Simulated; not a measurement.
# Al5Ni3: the cost of one run

Method: DFT PBE, scalar-relativistic, plane waves, PAW.

### 1 The starting structure

It takes space group P2_1/m (No. 11, monoclinic). Conventional cell: a = 4.881 Å, b = 3.994 Å, c = 30.377 Å, α = 90.00°, β = 90.00°, γ = 90.00°. Al (site symmetry m) has 3 Ni at 2.41 Å as nearest neighbours. Al (site symmetry m) has 4 Ni at 2.43 to 2.51 Å and 2 Al at 2.72 Å as nearest neighbours. Around Ni (site symmetry m) lie 7 Al at 2.41 to 2.51 Å and 2 Ni at 2.71 Å. Al (site symmetry m) has 5 Ni at 2.43 to 2.51 Å and 3 Al at 2.72 Å as nearest neighbours. Ni (site symmetry m) is surrounded by 8 Al at 2.41 to 2.51 Å and 3 Ni at 2.71 Å. Around Al (site symmetry m) lie 6 Ni at 2.41 Å.

Structure file:

```cif
data_structure
_symmetry_space_group_name_H-M 'P 1'
_symmetry_Int_Tables_number 1
_cell_length_a 3.9942
_cell_length_b 4.8809
_cell_length_c 30.3772
_cell_angle_alpha 90.000
_cell_angle_beta 90.000
_cell_angle_gamma 90.000
_cell_volume 592.21
loop_
_atom_site_label
_atom_site_type_symbol
_atom_site_fract_x
_atom_site_fract_y
_atom_site_fract_z
_atom_site_occupancy
Al1 Al 0.50000 0.00000 0.32919 1
Al2 Al 0.00000 0.35192 0.36715 1
Ni1 Ni 0.00000 0.85343 0.36715 1
Al3 Al 0.50000 0.64808 0.40511 1
Ni2 Ni 0.50000 0.14657 0.40511 1
Al4 Al 0.00000 0.00000 0.44306 1
Al5 Al 0.50000 0.35192 0.48102 1
Ni3 Ni 0.50000 0.85343 0.48102 1
Al6 Al 0.00000 0.64808 0.51898 1
Ni4 Ni 0.00000 0.14657 0.51898 1
Al7 Al 0.50000 0.00000 0.55694 1
Al8 Al 0.00000 0.35192 0.59489 1
Ni5 Ni 0.00000 0.85343 0.59489 1
Al9 Al 0.50000 0.64808 0.63285 1
Ni6 Ni 0.50000 0.14657 0.63285 1
Al10 Al 0.00000 0.00000 0.67081 1
```

Slab cut from the bulk at the bulk's listed lattice constants, lower half held.

### 2 Relaxing the atoms

File input.yaml:

```yaml
crystal:
  lattice:
    - [3.99419573, 0.0, 0.0]
    - [0.0, 4.880862, 0.0]
    - [0.0, 0.0, 30.3772248115]
  atoms:
    - { symbol: Al, position: [0.5, 0.0, 0.3291939952] }
    - { symbol: Al, position: [0.0, 0.351917, 0.36715088] }
    - { symbol: Ni, position: [0.0, 0.853428, 0.36715088], spin: 2.0 }
    - { symbol: Al, position: [0.50000001, 0.648083, 0.4051077741] }
    - { symbol: Ni, position: [0.50000001, 0.146572, 0.4051077741], spin: 2.0 }
    - { symbol: Al, position: [0.0, 0.0, 0.4430646682] }
    - { symbol: Al, position: [0.5, 0.351917, 0.481021553] }
    - { symbol: Ni, position: [0.5, 0.853428, 0.481021553], spin: 2.0 }
    - { symbol: Al, position: [1.0e-08, 0.648083, 0.518978447] }
    - { symbol: Ni, position: [1.0e-08, 0.146572, 0.518978447], spin: 2.0 }
    - { symbol: Al, position: [0.5, 0.0, 0.5569353318] }
    - { symbol: Al, position: [0.0, 0.351917, 0.5948922259] }
    - { symbol: Ni, position: [0.0, 0.853428, 0.5948922259], spin: 2.0 }
    - { symbol: Al, position: [0.50000001, 0.648083, 0.63284912] }
    - { symbol: Ni, position: [0.50000001, 0.146572, 0.63284912], spin: 2.0 }
    - { symbol: Al, position: [0.0, 0.0, 0.6708060048] }
basis:
  ecutwfc: 420.0
  fft_grid_basis: typed
kpoints:
  mp_grid: { grid: [7, 5, 1] }
hamiltonian:
  xc: pbe
  pseudopotentials: { kind: paw }
scf:
  occupations: { method: gaussian, width: 0.1 }
output:
  forces: true
  eigenvalues: true
  populations: true
efield:
  axis: 3
  dipole_correction: true
  ramp_width: 0.04
magnetization:
  spin_polarized: true
relax:
  adjacent_minimum: "off"
  f_tol: 0.04
  max_steps: 40
  constraints: [{ sites: [0, 1, 2, 3, 4, 5, 6, 7] }]
```

Started as:

```console
$ dft run input.yaml --threads 4 --pin off --max-ram 8847MiB --backend cpu --events-out ev --progress --plain --runs-dir out
```

What time and memory should one allow on 4 threads of Arm Neoverse V2, shared host?

About 3.9 min, with a peak of 1.9 GiB.
